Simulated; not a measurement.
# NbP: magnetic order and moments, part 2 of 2

The task, for NbP: find which magnetic order is lowest.

DFT PBE, scalar-relativistic, plane waves, PAW. Earlier steps stand in the parts before.

## (3) Magnetic start: antiferromagnetic, doubled cell, propagation vector (0, 0, 1/2)

input.yaml reads:

```yaml
crystal:
  lattice:
    - [0.0, 2.7925009449, 2.7925009449]
    - [2.7925009449, 0.0, 2.7925009449]
    - [5.5850018898, 5.5850018898, 0.0]
  atoms:
    - { symbol: Nb, position: [0.0, 0.0, 0.0], spin: 1.0 }
    - { symbol: P, position: [0.25, 0.25, 0.125] }
    - { symbol: Nb, position: [0.0, 0.0, 0.5], spin: -1.0 }
    - { symbol: P, position: [0.25, 0.25, 0.625] }
basis:
  ecutwfc: 420
kpoints:
  mp_grid: { grid: [14, 14, 7] }
hamiltonian:
  xc: pbe
scf:
  occupations: { method: gaussian, width: 0.1 }
  lower_state_search: "off"
output:
  forces: true
  stress: true
  eigenvalues: true
  populations: true
magnetization:
  spin_polarized: true
```

Command:

```console
$ dft run input.yaml --threads 1 --pin off --max-ram 2560MiB --backend cpu --events-out ev --progress --plain --runs-dir out
```

Output:

```text
Warning: RAYON_NUM_THREADS=1 ignored (pool sized by the plan → 1); use --threads N
Engine: dft, x86_64-unknown-linux-gnu
Pseudopotentials: kind: paw
Pseudopotential: Nb, paw, valence charge 13, recommended cutoff 420 eV (normal), Nb.paw
Pseudopotential: P, paw, valence charge 5, recommended cutoff 420 eV (normal), P.paw
Functional definition: PBE
  parameter kappa = 0.804
  parameter beta = 0.06672455060314922
  exchange = pbe_x(kappa = kappa, mu = beta*pi^2/3)
  correlation = pbe_c(beta = beta)
Crystal: 4 atoms, lattice volume = 87.104 Å³
Basis set: ecut = 420 eV, 1731 PW (Γ), exchange–correlation on 54×54×108 points (8 copies of the dense FFT grid, shifted against one another)
Bands: 23, of which v1, the nominal top of the filled ones, is band 18 counted from 1 (17 counted from 0)
Symmetry: 6 space group operations
Space group: R3m (ITA 160), of the structure as read, at distance tolerance 4.4e-5 Å
Magnetic group: BNS 160.68 (UNI 1298), of the structure as read, at distance tolerance 4.4e-5 Å
k-points: 144 of 1372 (time reversal used)
Non-local potential: Nb, projectors of the file, l = 0: 3, l = 1: 2, l = 2: 2, l = 3: 1
Non-local potential: P, projectors of the file, l = 0: 2, l = 1: 2, l = 2: 2
PAW form: soft (Blöchl's): semilocal exchange-correlation on the pseudo side does not see the compensation charge
PAW one-centre angular grid: Nb, 590 points (default); XC on 64 Gauss nodes
PAW one-centre angular grid: P, 110 points (default); XC on 64 Gauss nodes
Initial density: superposition of atomic densities (chi_scale 0.1, normalization cell)
Starting moments: Σ|m| = 2 μB on 2 of 4 sites
Starting magnetic order: antiferromagnet; a translation exchanges its spin sublattices: spin-degenerate at every k-point
Initial wavefunctions: pseudopotential atomic-orbital guess
Functional: x = pbe(κ = 0.804, μ = 0.2195149727645171), c = pbe(β = 0.06672455060314922)
SCF iter   1: F=—  HF=-10618.924969 eV  |F-HF|=—  |Δ(HF+E_count)|=         —  Δρ=4.76e-2 (↑4.76e-2 ↓4.76e-2)  dr2=1.05e1  dr2_m=4.56e-1  M=0.000 μB ∫|m|=0.839 μB  β_m=0.30  ethr=3.10e-3  ⟨swp⟩=6.3  Hψ=17094  notcnv=0
preconditioner: auto → Kerker (q_TF=auto, 2.355 Å⁻¹)  [metal: Δε(μ)=0.007 eV  Ē_g=6.564 eV  σ=0.100 eV  W_gap=0.04  n_scr=22 (ndim 8)  ℏωp=17.8 eV  f_vac=0.000  D(μ)=4.05/eV (n_scr^D=28)]
spin=Collinear: Kerker preconditioning applied to the charge; magnetization (m = ρ↑ − ρ↓) channel mixes plain (no charge-response kernel on spin).
SCF iter   2: F=—  HF=-10617.111758 eV  |F-HF|=—  |Δ(HF+E_count)|=    1.81e0  Δρ=3.08e-2 (↑3.08e-2 ↓3.08e-2)  dr2=3.85e0  dr2_m=2.21e-1  M=0.000 μB ∫|m|=0.841 μB  β_m=0.30  ethr=3.10e-3  ⟨swp⟩=3.4  Hψ=7723  notcnv=0  defer=25
SCF iter   3: F=—  HF=-10616.214489 eV  |F-HF|=—  |Δ(HF+E_count)|=   8.97e-1  Δρ=1.35e-2 (↑1.35e-2 ↓1.35e-2)  dr2=1.54e-1  dr2_m=9.17e-2  M=0.000 μB ∫|m|=0.919 μB  β_m=0.30  ethr=3.10e-3  ⟨swp⟩=4.0  Hψ=7814  notcnv=0  defer=24
SCF iter   4: F=—  HF=-10616.242539 eV  |F-HF|=—  |Δ(HF+E_count)|=   2.81e-2  Δρ=9.71e-3 (↑9.71e-3 ↓9.71e-3)  dr2=1.02e-1  dr2_m=5.79e-2  M=0.000 μB ∫|m|=0.836 μB  β_m=0.30  ethr=4.27e-4  ⟨swp⟩=3.7  Hψ=8146  notcnv=0  defer=8
SCF iter   5: F=—  HF=-10616.235840 eV  |F-HF|=—  |Δ(HF+E_count)|=   6.70e-3  Δρ=6.31e-3 (↑6.31e-3 ↓6.31e-3)  dr2=2.38e-3  dr2_m=3.11e-2  M=0.000 μB ∫|m|=0.810 μB  β_m=0.30  ethr=2.82e-4  ⟨swp⟩=2.0  Hψ=5395  notcnv=0  defer=8
SCF iter   6: F=—  HF=-10616.242977 eV  |F-HF|=—  |Δ(HF+E_count)|=   7.14e-3  Δρ=4.88e-3 (↑4.88e-3 ↓4.88e-3)  dr2=1.68e-3  dr2_m=1.87e-2  M=0.000 μB ∫|m|=0.771 μB  β_m=0.30  ethr=6.61e-6  ⟨swp⟩=3.2  Hψ=6465  notcnv=0  defer=7
SCF iter   7: F=—  HF=-10616.246928 eV  |F-HF|=—  |Δ(HF+E_count)|=   3.95e-3  Δρ=3.72e-3 (↑3.72e-3 ↓3.72e-3)  dr2=6.62e-5  dr2_m=1.10e-2  M=0.000 μB ∫|m|=0.741 μB  β_m=0.30  ethr=4.67e-6  ⟨swp⟩=2.0  Hψ=5196  notcnv=0  defer=7
Mixer restart at iter 7: flushing history
spin-set hold released at iteration 7 (site moments contracting): the magnetisation degrees of freedom join the quasi-Newton model from the next iteration; the mixer history was flushed
SCF iter   8: F=—  HF=-10616.249308 eV  |F-HF|=—  |Δ(HF+E_count)|=   2.38e-3  Δρ=2.91e-3 (↑2.91e-3 ↓2.91e-3)  dr2=2.63e-5  dr2_m=6.74e-3  M=0.000 μB ∫|m|=0.713 μB  β_m=0.63  ethr=1.84e-7  ⟨swp⟩=2.8  Hψ=6380  notcnv=0  defer=7
SCF iter   9: F=—  HF=-10616.253886 eV  |F-HF|=—  |Δ(HF+E_count)|=   4.58e-3  Δρ=6.15e-4 (↑6.15e-4 ↓6.15e-4)  dr2=2.31e-6  dr2_m=3.01e-4  M=0.000 μB ∫|m|=0.588 μB  β_m=0.82  ethr=7.31e-8  ⟨swp⟩=4.8  Hψ=9763  notcnv=0  defer=7
SCF iter  10: F=—  HF=-10616.254789 eV  |F-HF|=—  |Δ(HF+E_count)|=   9.03e-4  Δρ=4.54e-4 (↑4.54e-4 ↓4.54e-4)  dr2=7.69e-6  dr2_m=1.63e-4  M=0.000 μB ∫|m|=0.516 μB  β_m=0.91  ethr=6.42e-9  ⟨swp⟩=4.1  Hψ=9606  notcnv=0  defer=7
SCF iter  11: F=—  HF=-10616.256067 eV  |F-HF|=—  |Δ(HF+E_count)|=   1.28e-3  Δρ=2.77e-4 (↑2.77e-4 ↓2.77e-4)  dr2=1.04e-5  dr2_m=5.97e-5  M=0.000 μB ∫|m|=0.359 μB  β_m=0.96  ethr=6.42e-9  ⟨swp⟩=4.5  Hψ=10076  notcnv=0  defer=7
SCF iter  12: F=—  HF=-10616.256569 eV  |F-HF|=—  |Δ(HF+E_count)|=   5.02e-4  Δρ=1.83e-4 (↑1.83e-4 ↓1.83e-4)  dr2=3.66e-6  dr2_m=2.62e-5  M=0.000 μB ∫|m|=0.258 μB  β_m=0.67  ethr=6.42e-9  ⟨swp⟩=4.0  Hψ=9912  notcnv=0  defer=7
SCF iter  13: F=—  HF=-10616.256931 eV  |F-HF|=—  |Δ(HF+E_count)|=   3.62e-4  Δρ=8.58e-5 (↑8.58e-5 ↓8.58e-5)  dr2=2.29e-6  dr2_m=5.05e-6  M=0.000 μB ∫|m|=0.133 μB  β_m=0.99  ethr=6.42e-9  ⟨swp⟩=4.2  Hψ=10063  notcnv=0  defer=7
SCF iter  14: F=—  HF=-10616.257035 eV  |F-HF|=—  |Δ(HF+E_count)|=   1.04e-4  Δρ=3.83e-5 (↑3.83e-5 ↓3.83e-5)  dr2=1.58e-6  dr2_m=6.11e-7  M=0.000 μB ∫|m|=0.043 μB  β_m=0.99  ethr=6.36e-9  ⟨swp⟩=4.0  Hψ=9842  notcnv=0  defer=7
SCF iter  15: F=—  HF=-10616.257047 eV  |F-HF|=—  |Δ(HF+E_count)|=   1.18e-5  Δρ=5.31e-6 (↑5.31e-6 ↓5.31e-6)  dr2=1.09e-7  dr2_m=6.36e-9  M=0.000 μB ∫|m|=0.003 μB  β_m=1.00  ethr=4.39e-9  ⟨swp⟩=3.6  Hψ=8830  notcnv=0  defer=7
iter 16 did not close the SCF: its close was put off for a magnetic moment that had not settled (scf_convergence_deferred on its scf_iter line)
SCF iter  16: F=-10616.257047 eV  HF=-10616.257047 eV  |F-HF|=2.88e-9  |Δ(HF+E_count)|=   6.66e-8  Δρ=1.74e-6 (↑1.74e-6 ↓1.74e-6)  dr2=9.12e-9  dr2_m=1.98e-10  M=0.000 μB ∫|m|=0.000 μB  β_m=1.00  ethr=2.78e-10  ⟨swp⟩=9.4  Hψ=17286  notcnv=0
iter 17 did not close the SCF: its close was put off for a magnetic moment that had not settled (scf_convergence_deferred on its scf_iter line)
SCF iter  17: F=-10616.257047 eV  HF=-10616.257047 eV  |F-HF|=1.20e-10  |Δ(HF+E_count)|=  8.57e-10  Δρ=7.74e-7 (↑7.74e-7 ↓7.74e-7)  dr2=1.12e-9  dr2_m=2.42e-10  M=0.000 μB ∫|m|=0.001 μB  β_m=1.00  ethr=2.53e-11  ⟨swp⟩=2.0  Hψ=11023  notcnv=0
SCF iter  18: F=-10616.257047 eV  HF=-10616.257047 eV  |F-HF|=1.82e-11  |Δ(HF+E_count)|=   4.70e-9  Δρ=1.02e-7 (↑1.02e-7 ↓1.02e-7)  dr2=2.24e-11  dr2_m=2.69e-12  M=0.000 μB ∫|m|=0.000 μB  ethr=3.10e-12  ⟨swp⟩=1.1  Hψ=13675  notcnv=0
WARN: the starting moments were not kept: the SCF closed with an absolute magnetisation of 1.0e-4 μB, where they sum to 2 μB in size (2 sites). That is at most 0.1 of that sum. Measured as dr2_m measures the in/out step, that magnetisation stands 1.1e-9 eV from none, at or under the dr2_threshold of 1.0e-7 eV: it is no larger than a step whose dr2_m would equal this threshold. The system may hold no moment; this SCF shows only that its start led to no more than that. To try another start: raise the starting moments (crystal.atoms[].spin, magnetization.per_species, magnetization.initial_magnetization, or on a non-collinear deck that types none of these the spinor_matrix: blocks that start its atoms; where the total moment is fixed, keep their sum and leave initial_magnetization as it is; typed ones take the place of any that the run laid by itself, positive ones on a crystal's lanthanoids without a Hubbard term where scf.initial_density.shell_occupations: [] is typed) or, if the notice of its spin-set hold's release reads "site moments contracting" or "site moments show no strong build", lengthen the hold (scf.mixing.spin_hold: { on: { confirm: 4 } }). Each may lead to a state that holds a moment. A second SCF, from the converged charge density, with the starting moments and any scf.initial_density.shell_occupations laid on it anew, would have followed, and was not run: the deck does not ask for one (magnetization.retry_lost_moments is false, the default). To let it run, set magnetization.retry_lost_moments: true and run the deck again, where that key's refused combinations let it; where memory then withholds it, that run's warning says so.
SCF 1 converged in 18 iterations: F = -10616.257047 eV  dr2 = 2.24e-11
SCF converged after 18 iterations
Magnetization: 0.0000 μB (18.0000 up, 18.0000 down)
Absolute magnetization: 0.0001 μB (∫|ρ↑−ρ↓|, with the PAW one-centre terms)
Spin contamination: 0.0000 ħ² per cell (⟨S²⟩ above its minimum at these occupations)
Per-site moments (μB) at R_I (Å): [(-2.965080251190922e-5, 0.9975804128298726), (3.978855494750476e-7, 0.9975804128298726), (2.9650802511909216e-5, 0.9975804128298725), (-3.978855494750491e-7, 0.9975804128298725)]
Free energy (F): -10616.257047 eV
Harris-Foulkes:  -10616.257047 eV  (|F-HF|=1.82e-11)
Internal energy: -10616.234143 eV  (E = F + TS)
E sigma→0 (E₀):  -10616.245595 eV
Entropy (-TS):   -0.022904 eV (-5.726 meV/atom)
Fermi energy:    10.169932 eV
--- Per-component energies (eV) ---
  E_band       = -318.017018
  E_kinetic    = 928.291316
  E_local      = -2286.907766  (includes V_loc(G=0)·N_el)
  E_nonlocal   = 309.577538
  E_hartree    = 753.114325
  E_xc         = -472.238052
  E_vxc        = -544.852199  (∫ρ·V_xc dr)
  E_paw        = -7286.005689  (= ΣΔE_a)
  E_vpaw       = -230.354510  (= ΣTr[D̂ρ^β])
  E_aug_tail   = 0.000019  (compensation charges beyond the density's cutoff)
  E_ewald      = -2562.065835
  E_smearing   = -0.022904  (= −TS)
  E_closure    = 0.000000  (closes the sum)
  Σ components = -10616.257047   (vs F -10616.257047, Δ=0.00e0)
--- Forces (eV/Å), atoms counted from 1 ---
  atom   1  Nb     0.00000012     0.00000012    -0.00000012
  atom   2  P     -0.00000011    -0.00000011     0.00000011
  atom   3  Nb     0.00000012     0.00000012    -0.00000012
  atom   4  P     -0.00000011    -0.00000011     0.00000011
  max |Σ_I F_I| component: 2.43e-8 eV/Å
--- Stress (GPa, compression-positive) ---
       -0.022580       0.000001      -0.000001
        0.000001      -0.022580      -0.000001
       -0.000001      -0.000001      -0.022580
  P = ⅓ Tr σ = -0.0226 GPa (-0.226 kbar)
--- Band table (eV; the first three rows and the last of 288) ---
  k-point 0 ↑: bands = ["-45.1211", "-45.1160", "-21.2976", "-21.2169", "-21.2169", "-21.2029", "-21.2029", "-21.2029", "-1.2313", "-0.1946", "5.8979", "6.4277", "6.4277", "6.4277", "6.8690", "6.8690", "10.1808", "10.1808", "10.6662", "10.6662", "10.9474", "13.0236", "13.5777"]
  k-point 1 ↑: bands = ["-45.1208", "-45.1162", "-21.2929", "-21.2162", "-21.2162", "-21.2077", "-21.2036", "-21.2036", "-1.1828", "-0.2482", "5.8788", "6.3622", "6.4570", "6.4570", "6.8577", "6.8577", "10.1546", "10.1546", "10.5550", "10.5550", "11.1803", "13.1946", "13.7983"]
  k-point 2 ↑: bands = ["-45.1201", "-45.1169", "-21.2799", "-21.2209", "-21.2142", "-21.2142", "-21.2056", "-21.2056", "-1.0453", "-0.3976", "5.8592", "6.2023", "6.5368", "6.5368", "6.8189", "6.8189", "10.1015", "10.1015", "10.3318", "10.3318", "11.8109", "13.5779", "14.3329"]
  k-point 143 ↓: bands = ["-45.1148", "-45.1147", "-21.2792", "-21.2776", "-21.2559", "-21.2533", "-21.2295", "-21.2263", "0.0524", "0.0718", "6.1474", "6.1478", "6.5808", "6.6403", "7.4878", "7.6495", "9.2311", "9.3118", "10.1717", "10.2044", "11.2854", "11.4084", "12.6326"]
--- Löwdin populations: 4 sites ---
  site symbol       q [e]    m [muB]
     0     Nb     12.7706    -0.0001
     1      P      5.1125     0.0000
     2     Nb     12.7706     0.0001
     3      P      5.1125    -0.0000
  spilling = 0.006494 (of n_electrons = 36.000000)
```

Run time: 2.6 min. Hardware: 1 thread of AMD EPYC (Zen 3), shared host; peak memory 0.6 GiB.

This run gives -2654.0614 eV/atom at zero smearing, pressure -0.02 GPa and no gap on the mesh. The moments have vanished. The log warns that the starting moments were lost.

## (4) The magnetic starts in order of energy

All runs keep the base geometry. A propagation vector, in units of the reciprocal vectors, doubles the cell. Energies are extrapolated to zero smearing. The moments by site are integrated in spheres around the atoms, sized by the neighbour distance.

| start | ends | energy above the lowest (meV/atom) | site moments (μB) | gap on the mesh (eV) | pressure (GPa) | CPU time |
| --- | --- | --- | --- | --- | --- | --- |
| no spin | non-magnetic (imposed) | 0.00 | none | metal | 0.0 | 29 s |
| large parallel starting moments | non-magnetic | 0.00 | none over 0.05 | metal | 0.0 | 58 s |
| antiferromagnetic, doubled cell, propagation vector (0, 0, 1/2) | non-magnetic | 0.00 | none over 0.05 | metal | 0.0 | 2.6 min |

## (5) Results

What follows sums up all 2 parts.

```
      quantity                                      value
magnetic state  non-magnetic from all starts in the table
```

**Reading.** All starts in the table end without moments: as far as tried, the cell is non-magnetic at this level.
